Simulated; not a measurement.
# W3C2: a trial structure relaxed, part 3 of 4

Where does W3C2 go from the start given, tetradymite type (R-3m, No. 166)?

DFT PBE, scalar-relativistic, plane waves, PAW.

**4. Relaxing cell and atoms**

input.yaml

```yaml
crystal:
  lattice:
    - [1.5306322568, 0.8837109455, 7.2608668903]
    - [-1.5306322568, 0.8837109455, 7.2608668903]
    - [0.0, -1.767421891, 7.2608668903]
  atoms:
    - { symbol: W, position: [0.0, 0.0, 0.0] }
    - { symbol: W, position: [0.2189463396, 0.2189463396, 0.2189463396] }
    - { symbol: W, position: [0.7810536604, 0.7810536604, 0.7810536604] }
    - { symbol: C, position: [0.3931788154, 0.3931788154, 0.3931788154] }
    - { symbol: C, position: [0.6068211846, 0.6068211846, 0.6068211846] }
basis:
  ecutwfc: 420
kpoints:
  mp_grid: { grid: [15, 15, 15] }
hamiltonian:
  xc: pbe
scf:
  occupations: { method: gaussian, width: 0.1 }
output:
  forces: true
  stress: true
  eigenvalues: true
relax:
  adjacent_minimum: "off"
  f_tol: 0.01
  max_steps: 80
  cell: { stress_tol: 0.05 }
```

Command:

```bash
> dft run input.yaml --threads 1 --pin off --max-ram 2560MiB --backend cpu --events-out ev --progress --plain --runs-dir out
```

What it wrote:

```text
Warning: RAYON_NUM_THREADS=1 ignored (pool sized by the plan → 1); use --threads N
basis.fft_grid_basis auto: the FFT boxes are laid along the combinations [[1, 0, -1], [0, 1, -1], [0, 0, 1]] of the cell's own vectors, 3.061, 3.061 and 7.473 Å long. The dense box has 24×24×50 points. Along the cell's own vectors, as sized, it would have 50×50×50, 4.34 times as many. Of the 12 symmetry operations that the crystal satisfies within crystal.symmetry.tolerance (time reversal apart; of a slab, those that keep its plane) the dense box along the cell's own vectors carries 12, and the one as laid loses 8 of those. basis.fft_grid_basis: typed keeps the cell's own vectors: state it where this run's energies or levels are differenced outside the engine with another run's, or held beside a run that keeps those vectors.
Engine: dft, x86_64-unknown-linux-gnu
Pseudopotentials: kind: paw
Pseudopotential: W, paw, valence charge 14, recommended cutoff 420 eV (normal), W.paw
Pseudopotential: C, paw, valence charge 4, recommended cutoff 420 eV (normal), C.paw
Functional definition: PBE
  parameter kappa = 0.804
  parameter beta = 0.06672455060314922
  exchange = pbe_x(kappa = kappa, mu = beta*pi^2/3)
  correlation = pbe_c(beta = beta)
Crystal: 5 atoms, lattice volume = 58.928 Å³
Basis set: ecut = 420 eV, 1147 PW (Γ), FFT grids on a1−a3, a2−a3, a3, exchange–correlation on 48×48×100 points (8 copies of the dense FFT grid, shifted against one another)
Bands: 30, of which v1, the nominal top of the filled ones, is band 25 counted from 1 (24 counted from 0)
Symmetry: 12 space group operations
Space group: R-3m (ITA 166), of the structure as read, at distance tolerance 3.9e-5 Å
k-points: 344 of 3375
Non-local potential: W, projectors of the file, l = 0: 3, l = 1: 2, l = 2: 2, l = 3: 1
Non-local potential: C, projectors of the file, l = 0: 2, l = 1: 2, l = 2: 1
PAW form: soft (Blöchl's): semilocal exchange-correlation on the pseudo side does not see the compensation charge
PAW one-centre angular grid: W, 590 points (default); XC on 64 Gauss nodes
PAW one-centre angular grid: C, 110 points (default); XC on 64 Gauss nodes
Initial density: superposition of atomic densities (neutral atoms: chi_scale 0, normalization atom), corrected by the library's trained network
Initial wavefunctions: pseudopotential atomic-orbital guess
Functional: x = pbe(κ = 0.804, μ = 0.2195149727645171), c = pbe(β = 0.06672455060314922)
SCF iter   1: F=—  HF=-31655.595729 eV  |F-HF|=—  |Δ(HF+E_count)|=         —  Δρ=1.56e-2  dr2=9.31e-1  ethr=1.77e-3  ⟨swp⟩=5.1  Hψ=42779  notcnv=0
preconditioner: auto → Kerker (q_TF=auto, 2.655 Å⁻¹)  [metal: Δε(μ)=0.003 eV  Ē_g=7.276 eV  σ=0.100 eV  W_gap=0.02  n_scr=24 (ndim 8)  ℏωp=24.7 eV  f_vac=0.000  D(μ)=2.02/eV (n_scr^D=16)]
SCF iter   2: F=—  HF=-31655.550652 eV  |F-HF|=—  |Δ(HF+E_count)|=   4.51e-2  Δρ=8.41e-3  dr2=3.26e-1  ethr=1.77e-3  ⟨swp⟩=1.0  Hψ=13072  notcnv=0  defer=1
SCF iter   3: F=—  HF=-31655.526517 eV  |F-HF|=—  |Δ(HF+E_count)|=   2.41e-2  Δρ=1.57e-3  dr2=3.62e-3  ethr=6.53e-4  ⟨swp⟩=2.0  Hψ=11212  notcnv=0  defer=2
SCF iter   4: F=—  HF=-31655.525477 eV  |F-HF|=—  |Δ(HF+E_count)|=   1.04e-3  Δρ=4.19e-4  dr2=4.93e-4  ethr=7.23e-6  ⟨swp⟩=2.0  Hψ=14022  notcnv=0  defer=2
SCF iter   5: F=—  HF=-31655.525432 eV  |F-HF|=—  |Δ(HF+E_count)|=   4.51e-5  Δρ=1.10e-4  dr2=1.01e-5  ethr=9.87e-7  ⟨swp⟩=2.1  Hψ=12210  notcnv=0  defer=2
SCF iter   6: F=—  HF=-31655.525420 eV  |F-HF|=—  |Δ(HF+E_count)|=   1.19e-5  Δρ=2.33e-5  dr2=4.39e-7  ethr=2.02e-8  ⟨swp⟩=2.1  Hψ=15054  notcnv=0  defer=142
SCF iter   7: F=-31655.525420 eV  HF=-31655.525420 eV  |F-HF|=1.42e-9  |Δ(HF+E_count)|=   1.71e-8  Δρ=3.48e-6  dr2=6.14e-9  ethr=2.00e-10  ⟨swp⟩=7.8  Hψ=42474  notcnv=0
SCF 1 converged in 7 iterations: F = -31655.525420 eV  dr2 = 6.14e-9
relax step   1: F+E_penalty+E_count = -31655.52542033 eV  Δ(F+E_penalty+E_count) = +0.000e0 eV  max|allowed force component| = 5.053e-1 eV/Å  Δτ_max = 0.0000 Å  P = -0.440 GPa  Ω = 58.928 Å³  (7 SCF iters, dr2 threshold 1.00e-7 eV, accepted)
Crystal: 5 atoms, lattice volume = 60.077 Å³
Basis set: ecut = 420 eV, 1159 PW (Γ), FFT grids on a1−a3, a2−a3, a3, exchange–correlation on 48×48×100 points (8 copies of the dense FFT grid, shifted against one another)
Initial density: handed on by an earlier stage of this run
Initial wavefunctions: those handed on with the density
iter 1 solved again at ethr=3.86e-4 eV; its pass at ethr=3.10e-3 eV (dr2=1.93e-1 eV) is discarded
SCF iter   1: F=—  HF=-31655.490540 eV  |F-HF|=—  |Δ(HF+E_count)|=         —  Δρ=8.12e-3  dr2=1.93e-1  ethr=3.86e-4  ⟨swp⟩=1.0  Hψ=56814  notcnv=0
preconditioner: auto → Kerker (q_TF=auto, 2.646 Å⁻¹)  [metal: Δε(μ)=0.002 eV  Ē_g=7.265 eV  σ=0.100 eV  W_gap=0.01  n_scr=24 (ndim 8)  ℏωp=24.4 eV  f_vac=0.000  D(μ)=3.21/eV (n_scr^D=36)]
SCF iter   2: F=—  HF=-31655.481152 eV  |F-HF|=—  |Δ(HF+E_count)|=   9.39e-3  Δρ=4.71e-3  dr2=7.47e-2  ethr=3.86e-4  ⟨swp⟩=1.0  Hψ=10320  notcnv=0
SCF iter   3: F=—  HF=-31655.474161 eV  |F-HF|=—  |Δ(HF+E_count)|=   6.99e-3  Δρ=7.97e-4  dr2=1.83e-3  ethr=1.49e-4  ⟨swp⟩=1.6  Hψ=10885  notcnv=0
SCF iter   4: F=—  HF=-31655.473781 eV  |F-HF|=—  |Δ(HF+E_count)|=   3.80e-4  Δρ=2.89e-4  dr2=7.71e-5  ethr=3.65e-6  ⟨swp⟩=2.0  Hψ=13401  notcnv=0
SCF iter   5: F=—  HF=-31655.473765 eV  |F-HF|=—  |Δ(HF+E_count)|=   1.62e-5  Δρ=7.30e-5  dr2=3.27e-6  ethr=1.54e-7  ⟨swp⟩=2.0  Hψ=14347  notcnv=0
SCF iter   6: F=-31655.473765 eV  HF=-31655.473765 eV  |F-HF|=6.05e-8  |Δ(HF+E_count)|=   1.07e-7  Δρ=1.44e-5  dr2=1.56e-7  ethr=1.00e-9  ⟨swp⟩=7.3  Hψ=48588  notcnv=0
SCF 2 converged in 6 iterations: F = -31655.473765 eV  dr2 = 1.56e-7
relax step   2: F+E_penalty+E_count = -31655.47376513 eV  Δ(F+E_penalty+E_count) = +5.166e-2 eV  max|allowed force component| = 6.765e-1 eV/Å  Δτ_max = 0.0693 Å  P = -3.904 GPa  Ω = 60.077 Å³  energy of the carried Pulay correction = -1.787e-3 eV  (6 SCF iters, dr2 threshold 5.00e-7 eV, rejected (line search))
Crystal: 5 atoms, lattice volume = 58.752 Å³
iter 1 solved again at ethr=1.64e-4 eV; its pass at ethr=3.10e-3 eV (dr2=8.18e-2 eV) is discarded
SCF iter   1: F=—  HF=-31655.542016 eV  |F-HF|=—  |Δ(HF+E_count)|=         —  Δρ=5.60e-3  dr2=8.38e-2  ethr=1.64e-4  ⟨swp⟩=1.0  Hψ=54113  notcnv=0
preconditioner: auto → Kerker (q_TF=auto, 2.656 Å⁻¹)  [metal: Δε(μ)=0.003 eV  Ē_g=7.340 eV  σ=0.100 eV  W_gap=0.01  n_scr=24 (ndim 8)  ℏωp=24.7 eV  f_vac=0.000  D(μ)=2.24/eV (n_scr^D=18)]
SCF iter   2: F=—  HF=-31655.537698 eV  |F-HF|=—  |Δ(HF+E_count)|=   4.32e-3  Δρ=3.33e-3  dr2=3.31e-2  ethr=1.64e-4  ⟨swp⟩=1.0  Hψ=10320  notcnv=0
SCF iter   3: F=—  HF=-31655.534573 eV  |F-HF|=—  |Δ(HF+E_count)|=   3.13e-3  Δρ=5.07e-4  dr2=3.86e-4  ethr=6.63e-5  ⟨swp⟩=1.5  Hψ=10773  notcnv=0
SCF iter   4: F=—  HF=-31655.534463 eV  |F-HF|=—  |Δ(HF+E_count)|=   1.09e-4  Δρ=1.25e-4  dr2=2.41e-5  ethr=7.71e-7  ⟨swp⟩=2.0  Hψ=14043  notcnv=0
SCF iter   5: F=—  HF=-31655.534443 eV  |F-HF|=—  |Δ(HF+E_count)|=   2.04e-5  Δρ=3.74e-5  dr2=7.37e-7  ethr=4.83e-8  ⟨swp⟩=2.0  Hψ=13886  notcnv=0
SCF iter   6: F=—  HF=-31655.534443 eV  |F-HF|=—  |Δ(HF+E_count)|=   2.95e-7  Δρ=7.41e-6  dr2=2.88e-8  ethr=1.47e-9  ⟨swp⟩=2.0  Hψ=14872  notcnv=0
SCF iter   7: F=—  HF=-31655.534443 eV  |F-HF|=—  |Δ(HF+E_count)|=   1.40e-9  Δρ=1.31e-6  dr2=1.23e-9  ethr=5.77e-11  ⟨swp⟩=2.3  Hψ=14608  notcnv=0
SCF iter   8: F=-31655.534443 eV  HF=-31655.534443 eV  |F-HF|=3.64e-12  |Δ(HF+E_count)|=  1.64e-10  Δρ=2.57e-7  dr2=3.23e-11  ethr=1.00e-12  ⟨swp⟩=4.2  Hψ=46499  notcnv=0
the search or the solves at the SCF's close seem to have found levels that the self-consistency loop had missed (the run counts 1). By its estimate they hold under 1e-12 electrons; where the run keeps them, the occupations were computed again with them
SCF 3 converged in 8 iterations: F = -31655.534443 eV  dr2 = 3.23e-11
relax step   3: F+E_penalty+E_count = -31655.53444275 eV  Δ(F+E_penalty+E_count) = -9.022e-3 eV  max|allowed force component| = 1.595e-1 eV/Å  Δτ_max = 0.0260 Å  P = +1.588 GPa  Ω = 58.752 Å³  energy of the carried Pulay correction = +2.766e-4 eV  (8 SCF iters, accepted)
Crystal: 5 atoms, lattice volume = 59.062 Å³
iter 1 solved again at ethr=4.80e-6 eV; its pass at ethr=3.10e-3 eV (dr2=2.40e-3 eV) is discarded
SCF iter   1: F=—  HF=-31655.536419 eV  |F-HF|=—  |Δ(HF+E_count)|=         —  Δρ=1.46e-3  dr2=2.14e-3  ethr=4.80e-6  ⟨swp⟩=2.1  Hψ=52772  notcnv=0
preconditioner: auto → Kerker (q_TF=auto, 2.654 Å⁻¹)  [metal: Δε(μ)=0.003 eV  Ē_g=7.291 eV  σ=0.100 eV  W_gap=0.02  n_scr=24 (ndim 8)  ℏωp=24.6 eV  f_vac=0.000  D(μ)=2.41/eV (n_scr^D=24)]
SCF iter   2: F=—  HF=-31655.536080 eV  |F-HF|=—  |Δ(HF+E_count)|=   3.39e-4  Δρ=6.12e-4  dr2=4.67e-4  ethr=4.27e-6  ⟨swp⟩=2.0  Hψ=11847  notcnv=0
SCF iter   3: F=—  HF=-31655.535960 eV  |F-HF|=—  |Δ(HF+E_count)|=   1.20e-4  Δρ=1.21e-4  dr2=3.04e-5  ethr=9.35e-7  ⟨swp⟩=2.0  Hψ=13549  notcnv=0
SCF iter   4: F=—  HF=-31655.535953 eV  |F-HF|=—  |Δ(HF+E_count)|=   6.20e-6  Δρ=4.20e-5  dr2=1.25e-6  ethr=6.08e-8  ⟨swp⟩=2.0  Hψ=14045  notcnv=0
iter 5 did not close the SCF: its close was put off for the readings that it lacked (scf_convergence_deferred on its scf_iter line)
SCF iter   5: F=-31655.535953 eV  HF=-31655.535953 eV  |F-HF|=5.04e-8  |Δ(HF+E_count)|=   2.74e-7  Δρ=6.28e-6  dr2=6.14e-8  ethr=2.49e-9  ⟨swp⟩=2.0  Hψ=14773  notcnv=0
SCF iter   6: F=-31655.535953 eV  HF=-31655.535953 eV  |F-HF|=5.31e-10  |Δ(HF+E_count)|=   7.68e-9  Δρ=1.10e-6  dr2=9.80e-10  ethr=1.23e-10  ⟨swp⟩=2.3  Hψ=30930  notcnv=0
SCF 4 converged in 6 iterations: F = -31655.535953 eV  dr2 = 9.80e-10
relax step   4: F+E_penalty+E_count = -31655.53595310 eV  Δ(F+E_penalty+E_count) = -1.510e-3 eV  max|allowed force component| = 7.568e-3 eV/Å  Δτ_max = 0.0044 Å  P = -0.441 GPa  Ω = 59.062 Å³  energy of the carried Pulay correction = -2.109e-4 eV  (6 SCF iters, dr2 threshold 5.00e-7 eV, accepted)
Crystal: 5 atoms, lattice volume = 58.979 Å³
iter 1 solved again at ethr=1.12e-7 eV; its pass at ethr=3.10e-3 eV (dr2=5.61e-5 eV) is discarded
SCF iter   1: F=—  HF=-31655.536229 eV  |F-HF|=—  |Δ(HF+E_count)|=         —  Δρ=2.27e-4  dr2=5.05e-5  ethr=1.12e-7  ⟨swp⟩=2.0  Hψ=52245  notcnv=0
preconditioner: auto → Kerker (q_TF=auto, 2.654 Å⁻¹)  [metal: Δε(μ)=0.001 eV  Ē_g=7.307 eV  σ=0.100 eV  W_gap=0.00  n_scr=24 (ndim 8)  ℏωp=24.7 eV  f_vac=0.000  D(μ)=2.42/eV (n_scr^D=24)]
SCF iter   2: F=—  HF=-31655.536204 eV  |F-HF|=—  |Δ(HF+E_count)|=   2.43e-5  Δρ=1.02e-4  dr2=1.43e-5  ethr=1.01e-7  ⟨swp⟩=2.0  Hψ=11060  notcnv=0
SCF iter   3: F=—  HF=-31655.536202 eV  |F-HF|=—  |Δ(HF+E_count)|=   2.39e-6  Δρ=2.20e-5  dr2=1.30e-6  ethr=2.86e-8  ⟨swp⟩=2.0  Hψ=12194  notcnv=0
iter 4 did not close the SCF: its close was put off for the readings that it lacked (scf_convergence_deferred on its scf_iter line)
SCF iter   4: F=-31655.536202 eV  HF=-31655.536202 eV  |F-HF|=4.29e-8  |Δ(HF+E_count)|=   1.89e-7  Δρ=6.62e-6  dr2=5.08e-8  ethr=2.59e-9  ⟨swp⟩=2.0  Hψ=13376  notcnv=0
iter 5 did not close the SCF: its close was put off for the readings that it lacked (scf_convergence_deferred on its scf_iter line)
SCF iter   5: F=-31655.536202 eV  HF=-31655.536202 eV  |F-HF|=1.78e-10  |Δ(HF+E_count)|=   1.06e-8  Δρ=1.12e-6  dr2=5.65e-10  ethr=1.02e-10  ⟨swp⟩=2.0  Hψ=14864  notcnv=0
SCF iter   6: F=-31655.536202 eV  HF=-31655.536202 eV  |F-HF|=1.09e-11  |Δ(HF+E_count)|=  2.91e-11  Δρ=2.02e-7  dr2=2.83e-11  ethr=1.13e-12  ⟨swp⟩=1.0  Hψ=26838  notcnv=0
SCF 5 converged in 6 iterations: F = -31655.536202 eV  dr2 = 2.83e-11
relax step   5: F+E_penalty+E_count = -31655.53620173 eV  Δ(F+E_penalty+E_count) = -2.486e-4 eV  max|allowed force component| = 3.454e-3 eV/Å  Δτ_max = 0.0009 Å  P = +0.006 GPa  Ω = 58.979 Å³  energy of the carried Pulay correction = -8.075e-5 eV  (6 SCF iters, dr2 threshold 5.00e-7 eV, accepted)
Basis set: ecut = 420 eV, 1147 PW (Γ), FFT grids on a1−a3, a2−a3, a3, exchange–correlation on 48×48×108 points (8 copies of the dense FFT grid, shifted against one another)
Initial wavefunctions: pseudopotential atomic-orbital guess (no wavefunctions were taken with the density)
iter 1 solved again at ethr=2.68e-8 eV; its pass at ethr=3.10e-3 eV (dr2=1.34e-5 eV) is discarded
SCF iter   1: F=—  HF=-31655.536283 eV  |F-HF|=—  |Δ(HF+E_count)|=         —  Δρ=2.85e-5  dr2=1.93e-8  ethr=2.68e-8  ⟨swp⟩=3.6  Hψ=73114  notcnv=0
preconditioner: auto → Kerker (q_TF=auto, 2.654 Å⁻¹)  [metal: Δε(μ)=0.001 eV  Ē_g=7.306 eV  σ=0.100 eV  W_gap=0.00  n_scr=24 (ndim 8)  ℏωp=24.7 eV  f_vac=0.000  D(μ)=2.42/eV (n_scr^D=24)]
SCF iter   2: F=—  HF=-31655.536285 eV  |F-HF|=—  |Δ(HF+E_count)|=   1.92e-6  Δρ=1.47e-5  dr2=5.27e-9  ethr=3.86e-11  ⟨swp⟩=2.8  Hψ=18930  notcnv=0
iter 3 did not close the SCF: its close was put off for the readings that it lacked (scf_convergence_deferred on its scf_iter line)
SCF iter   3: F=-31655.536285 eV  HF=-31655.536285 eV  |F-HF|=1.46e-11  |Δ(HF+E_count)|=   2.00e-7  Δρ=3.69e-7  dr2=2.07e-11  ethr=1.05e-11  ⟨swp⟩=2.2  Hψ=15312  notcnv=0
iter 4 did not close the SCF: its close was put off for the readings that it lacked (scf_convergence_deferred on its scf_iter line)
SCF iter   4: F=-31655.536285 eV  HF=-31655.536285 eV  |F-HF|=1.46e-11  |Δ(HF+E_count)|=  2.18e-11  Δρ=1.29e-7  dr2=2.44e-12  ethr=1.00e-12  ⟨swp⟩=1.0  Hψ=10320  notcnv=0
iter 5 did not close the SCF: its close was put off for the readings that it lacked (scf_convergence_deferred on its scf_iter line)
SCF iter   5: F=-31655.536285 eV  HF=-31655.536285 eV  |F-HF|=1.09e-11  |Δ(HF+E_count)|=  7.28e-12  Δρ=1.28e-8  dr2=1.61e-13  ethr=1.00e-12  ⟨swp⟩=1.0  Hψ=10320  notcnv=0
iter 6 did not close the SCF: its close was put off for the readings that it lacked (scf_convergence_deferred on its scf_iter line)
SCF iter   6: F=-31655.536285 eV  HF=-31655.536285 eV  |F-HF|=7.28e-12  |Δ(HF+E_count)|=  7.28e-12  Δρ=5.25e-9  dr2=2.67e-14  ethr=1.00e-12  ⟨swp⟩=1.0  Hψ=10320  notcnv=0
SCF iter   7: F=-31655.536285 eV  HF=-31655.536285 eV  |F-HF|=1.46e-11  |Δ(HF+E_count)|=  1.82e-11  Δρ=1.67e-9  dr2=2.62e-15  ethr=1.00e-12  ⟨swp⟩=2.0  Hψ=24072  notcnv=0
SCF 6 converged in 7 iterations: F = -31655.536285 eV  dr2 = 2.62e-15
relax step   6: F+E_penalty+E_count = -31655.53628478 eV  Δ(F+E_penalty+E_count) = -8.305e-5 eV  max|allowed force component| = 3.459e-3 eV/Å  Δτ_max = 0.0000 Å  P = +0.008 GPa  Ω = 58.979 Å³  stress off target by 1.06e-2 GPa  SCF on the basis re-selected at this cell (its energy is not comparable with the rows above)  (7 SCF iters)
basis re-selected at this cell: Δ(F+E_penalty+E_count) = -8.305e-5 eV, ΔP = +0.002 GPa vs the last step (what re-selecting the basis moved, of the pressure what is left beyond the Pulay correction that the steps carried, after the strain that the cell walked since its last selection, with what the two solves' SCF thresholds leave and, on support functions, any second-order correction that the steps lacked; it is no measure of the basis error at this ecutwfc). The dense FFT grid was sized anew with the basis: this SCF ran on 24×24×54 points, the steps before it on 24×24×50, so part of this shift can come from that change (see relax.cell in the input reference). This SCF's stress stands 1.06e-2 GPa from its target on what of the cell is left free (relax.cell.stress_tol is 5.00e-2 GPa) and its largest allowed force component is 3.46e-3 eV/Å (relax.f_tol is 1.00e-2 eV/Å): within both
SCF converged after 7 iterations
Free energy (F): -31655.536285 eV
Harris-Foulkes:  -31655.536285 eV  (|F-HF|=1.46e-11)
Internal energy: -31655.524174 eV  (E = F + TS)
E sigma→0 (E₀):  -31655.530229 eV
Entropy (-TS):   -0.012111 eV (-2.422 meV/atom)
Fermi energy:    21.609608 eV
--- Per-component energies (eV) ---
  E_band       = -227.908390
  E_kinetic    = 1533.827894
  E_local      = -2026.468370  (includes V_loc(G=0)·N_el)
  E_nonlocal   = 53.248643
  E_hartree    = 718.844712
  E_xc         = -899.009136
  E_vxc        = -838.334768  (∫ρ·V_xc dr)
  E_paw        = -25885.330318  (= ΣΔE_a)
  E_vpaw       = -387.871020  (= ΣTr[D̂ρ^β])
  E_aug_tail   = -0.000194  (compensation charges beyond the density's cutoff)
  E_ewald      = -5150.637405
  E_smearing   = -0.012111  (= −TS)
  E_closure    = 0.000000  (closes the sum)
  Σ components = -31655.536285   (vs F -31655.536285, Δ=0.00e0)
--- Forces (eV/Å), atoms counted from 1 ---
  atom   1  W      0.00000000     0.00000000    -0.00000000
  atom   2  W      0.00000000    -0.00000000     0.00345877
  atom   3  W      0.00000000     0.00000000    -0.00345877
  atom   4  C      0.00000000    -0.00000000     0.00071423
  atom   5  C      0.00000000     0.00000000    -0.00071423
  max |Σ_I F_I| component: 1.08e-19 eV/Å
--- Stress (GPa, compression-positive) ---
        0.010603       0.000000      -0.000000
        0.000000       0.010603      -0.000000
       -0.000000      -0.000000       0.001405
  P = ⅓ Tr σ = 0.0075 GPa (0.075 kbar)
--- Band table (eV; the first three rows and the last of 344) ---
  k-point 0: bands = ["-53.8765", "-53.0327", "-52.9953", "-18.3321", "-17.9176", "-17.9176", "-17.5225", "-17.1193", "-17.1193", "-17.0494", "-17.0479", "-17.0479", "6.2748", "8.5787", "12.0899", "15.4676", "15.4676", "15.4866", "17.4327", "17.4327", "17.8402", "19.4850", "19.4850", "19.4865", "20.5467", "20.5467", "21.1072", "21.1072", "22.1116", "23.0070"]
  k-point 1: bands = ["-53.8751", "-53.0311", "-52.9944", "-18.3276", "-17.9426", "-17.9230", "-17.5132", "-17.1471", "-17.1255", "-17.0701", "-17.0517", "-17.0444", "6.3788", "8.5934", "12.2315", "15.1249", "15.5284", "15.8181", "16.9746", "17.3685", "17.8525", "19.2149", "19.5752", "19.7160", "20.0752", "20.3746", "21.4745", "21.5096", "22.6518", "22.8930"]
  k-point 2: bands = ["-53.8715", "-53.0264", "-52.9918", "-18.3149", "-18.0111", "-17.9382", "-17.4896", "-17.2138", "-17.1430", "-17.1313", "-17.0626", "-17.0421", "6.6783", "8.6241", "12.6372", "14.8405", "15.6896", "16.0548", "16.1359", "17.1752", "17.7190", "18.6299", "19.5211", "19.8408", "20.1515", "20.4167", "22.1082", "22.1099", "22.4325", "23.0702"]
  k-point 343: bands = ["-53.8751", "-53.0315", "-52.9940", "-18.3474", "-17.9416", "-17.9231", "-17.4381", "-17.1631", "-17.1244", "-17.0871", "-17.0683", "-17.0528", "6.5699", "8.2090", "12.6447", "14.8102", "15.6187", "15.8436", "16.9307", "17.1387", "18.4117", "18.7465", "19.0261", "19.2650", "21.2526", "21.2542", "21.6259", "21.7467", "22.3887", "22.7699"]
--- Relaxed structure (5 steps of the walk, 4 accepted, 1 SCFs on fresh bases) ---
  F+E_penalty+E_count = -31655.53628478 eV   max|allowed force component| = 3.459e-3 eV/Å   (the final SCF, on the basis selected at the relaxed cell)
  cell:  # Å, volume = 58.9793 Å³
    - [1.5287185097689096, 0.8826060431302439, 7.285410847328208]
    - [-1.5287185097689096, 0.8826060431302439, 7.285410847328208]
    - [-1.430800965261739e-32, -1.7652120862604865, 7.285410847328208]
  atoms:
    - { symbol: W, position: [-7.266970531868237e-20, -7.266970531868238e-20, -7.266970531868242e-20] }
    - { symbol: W, position: [0.21989543030665948, 0.21989543030665948, 0.2198954303066595] }
    - { symbol: W, position: [0.7801045696933402, 0.7801045696933402, 0.7801045696933403] }
    - { symbol: C, position: [0.3930966776436904, 0.3930966776436904, 0.39309667764369044] }
    - { symbol: C, position: [0.6069033223563095, 0.6069033223563095, 0.6069033223563097] }
```

Wall time 6.5 min (1 thread of an x86-64 CPU, shared host); peak memory 0.73 GiB.

The steps of the relaxation:

```csv
step,E - E(step 1) (eV/cell),largest force component (eV/Å),pressure (GPa),volume (Å³)
1,0.0000,0.5053,-0.44,58.93
2,0.0517,0.6765,-3.90,60.08
3,-0.0090,0.1595,1.59,58.75
4,-0.0105,0.0076,-0.44,59.06
5,-0.0108,0.0035,0.01,58.98
6,-0.0109,0.0035,0.01,58.98
```

Step 1 is the start. Step 6 repeats the geometry before it on a plane-wave basis chosen anew for that cell, so its energy need not be comparable with the rows above. Step 2 was tried and not accepted.

Lengths and angles in the start's conventional setting:

|  | before | after | change |
| --- | --- | --- | --- |
| a (Å) | 3.061 | 3.057 | -0.1 % |
| b (Å) | 3.061 | 3.057 | -0.1 % |
| c (Å) | 21.783 | 21.856 | +0.3 % |
| volume (Å³/atom) | 11.79 | 11.80 | +0.1 % |
| shortest distance (Å) | 2.130 | 2.119 | -0.5 % |
| space group (0.01 Å) | R-3m | R-3m | same |

The run keeps the 12 symmetry operations of the start, so it could not have lowered the symmetry.

(Continued in part 4 of 4.)
